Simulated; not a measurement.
# Ca5Ge24 interface cell: levels of theory, part 2 of 4

Aim: for Ca5Ge24 interface cell, compare levels of theory; the runs are relaxing the atoms and single point.

DFT PBE, scalar-relativistic, plane waves, PAW, and further levels as typed in the inputs.

## Step 3: Single point: LDA

It takes the final geometry of step 2.

Input file input.yaml:

```yaml
crystal:
  lattice:
    - [4.000810168, 0.0, 0.0]
    - [-2.000405084, 3.4648032412, 0.0]
    - [0.0, -4.6197376549, 48.7898728058]
  atoms:
    - { symbol: Ge, position: [0.0167383497, 0.0334766995, 0.0251075246] }
    - { symbol: Ge, position: [0.3612305829, 0.7224611659, 0.0418458744] }
    - { symbol: Ge, position: [0.3947072825, 0.7894145649, 0.0920609237] }
    - { symbol: Ge, position: [0.7391995156, 0.4783990312, 0.1087992734] }
    - { symbol: Ge, position: [0.7726762151, 0.5453524303, 0.1590143227] }
    - { symbol: Ge, position: [0.1171684483, 0.2343368967, 0.1757526725] }
    - { symbol: Ge, position: [0.1508345626, 0.3016691252, 0.2262795631] }
    - { symbol: Ge, position: [0.4979131209, 0.9958262419, 0.2469135693] }
    - { symbol: Ca, position: [0.1927152333, 0.3854304665, 0.2891022329] }
    - { symbol: Ge, position: [0.8876901892, 0.7753803784, 0.3315531861] }
    - { symbol: Ge, position: [0.2358002441, 0.4716004883, 0.3537296886] }
    - { symbol: Ca, position: [0.5959283892, 0.1918567784, 0.3939107417] }
    - { symbol: Ge, position: [0.2918424533, 0.5836849066, 0.4377494095] }
    - { symbol: Ge, position: [0.6399792044, 0.2799584088, 0.4599684168] }
    - { symbol: Ca, position: [1.0, 1.0, 0.5] }
    - { symbol: Ge, position: [0.9832616503, 0.9665233005, 0.9748924754] }
    - { symbol: Ge, position: [0.6387694171, 0.2775388341, 0.9581541256] }
    - { symbol: Ge, position: [0.6052927175, 0.2105854351, 0.9079390763] }
    - { symbol: Ge, position: [0.2608004844, 0.5216009688, 0.8912007266] }
    - { symbol: Ge, position: [0.2273237849, 0.4546475697, 0.8409856773] }
    - { symbol: Ge, position: [0.8828315517, 0.7656631033, 0.8242473275] }
    - { symbol: Ge, position: [0.8491654374, 0.6983308748, 0.7737204369] }
    - { symbol: Ge, position: [0.5020868791, 0.0041737581, 0.7530864307] }
    - { symbol: Ca, position: [0.8072847667, 0.6145695335, 0.7108977671] }
    - { symbol: Ge, position: [0.1123098108, 0.2246196216, 0.6684468139] }
    - { symbol: Ge, position: [0.7641997559, 0.5283995117, 0.6462703114] }
    - { symbol: Ca, position: [0.4040716108, 0.8081432216, 0.6060892583] }
    - { symbol: Ge, position: [0.7081575467, 0.4163150934, 0.5622505905] }
    - { symbol: Ge, position: [0.3600207956, 0.7200415912, 0.5400315832] }
scf:
  occupations: { method: gaussian, width: 0.05 }
output:
  forces: true
  stress: false
  eigenvalues: true
hamiltonian:
  xc: lda
kpoints:
  mp_grid: { grid: [12, 12, 1] }
```

Run with:

```console
> dft run input.yaml --threads 16 --pin off --max-ram 45056MiB --backend cpu --events-out ev --progress --plain --runs-dir out
```

Standard output, cut to the lines that bear on the results:

```text
[...]
SCF converged after 9 iterations
Free energy (F): -110047.617246 eV
[...]
E sigma→0 (E₀):  -110047.615922 eV
Entropy (-TS):   -0.002649 eV (-0.091 meV/atom)
Fermi energy:    8.503869 eV
[...]
--- Forces (eV/Å), atoms counted from 1 ---
  atom   1  Ge     0.00000000     0.00015651     0.02462821
  atom   2  Ge     0.00000000    -0.00010052    -0.02798095
  atom   3  Ge     0.00000000    -0.00025951     0.02922623
  atom   4  Ge     0.00000000     0.00028602    -0.02954313
  atom   5  Ge     0.00000000     0.00001533     0.10121472
  atom   6  Ge     0.00000000    -0.00017994     0.07703442
  atom   7  Ge     0.00000000    -0.00003467     0.08675682
  atom   8  Ge     0.00000000    -0.00016340    -0.10237994
[...]
--- Band table (eV; the first three rows and the last of 43) ---
[...]
```

It took 34 s on 16 threads of Intel Xeon Platinum 8375C at 2.90GHz (Ice Lake), shared host; peak memory 13 GiB.

## Step 4: Single point: r2SCAN

It takes the final geometry of step 2.

input.yaml, as its differences from that of step 3:

```diff
@@ -42,3 +42,3 @@
 hamiltonian:
-  xc: lda
+  xc: r2scan
 kpoints:
```

Run with:

```console
> dft run input.yaml --threads 16 --pin off --max-ram 45056MiB --backend cpu --events-out ev --progress --plain --runs-dir out
```

Standard output, cut to the lines that bear on the results:

```text
Warning: RAYON_NUM_THREADS=16 ignored (pool sized by the plan → 16); use --threads N
[...]
[... 1 set-up line as earlier in the session ...]
Pseudopotential: Ge, paw, valence charge 14, recommended cutoff 500 eV (meta_gga), Ge.paw
Pseudopotential: Ca, paw, valence charge 10, recommended cutoff 500 eV (meta_gga), Ca.paw
Functional definition: r2SCAN
[...]
Crystal: 29 atoms, lattice volume = 676.326 Å³
[...]
  atom   1  Ge     0.00000000     0.00046085     0.00126276
  atom   2  Ge     0.00000000    -0.00043131    -0.00342863
  atom   3  Ge     0.00000000     0.00022010     0.00354355
  atom   4  Ge     0.00000000    -0.00025188    -0.00511659
  atom   5  Ge     0.00000000     0.00048822     0.08322062
  atom   6  Ge     0.00000000    -0.00057529     0.11978128
  atom   7  Ge     0.00000000    -0.00025286    -0.00925947
  atom   8  Ge     0.00000000     0.00059857    -0.18785399
[...]
--- Band table (eV; the first three rows and the last of 43) ---
[...]
```

It took 67 s on 16 threads of Intel Xeon Platinum 8375C at 2.90GHz (Ice Lake), shared host; peak memory 18 GiB.

[end of part 2 of 4]
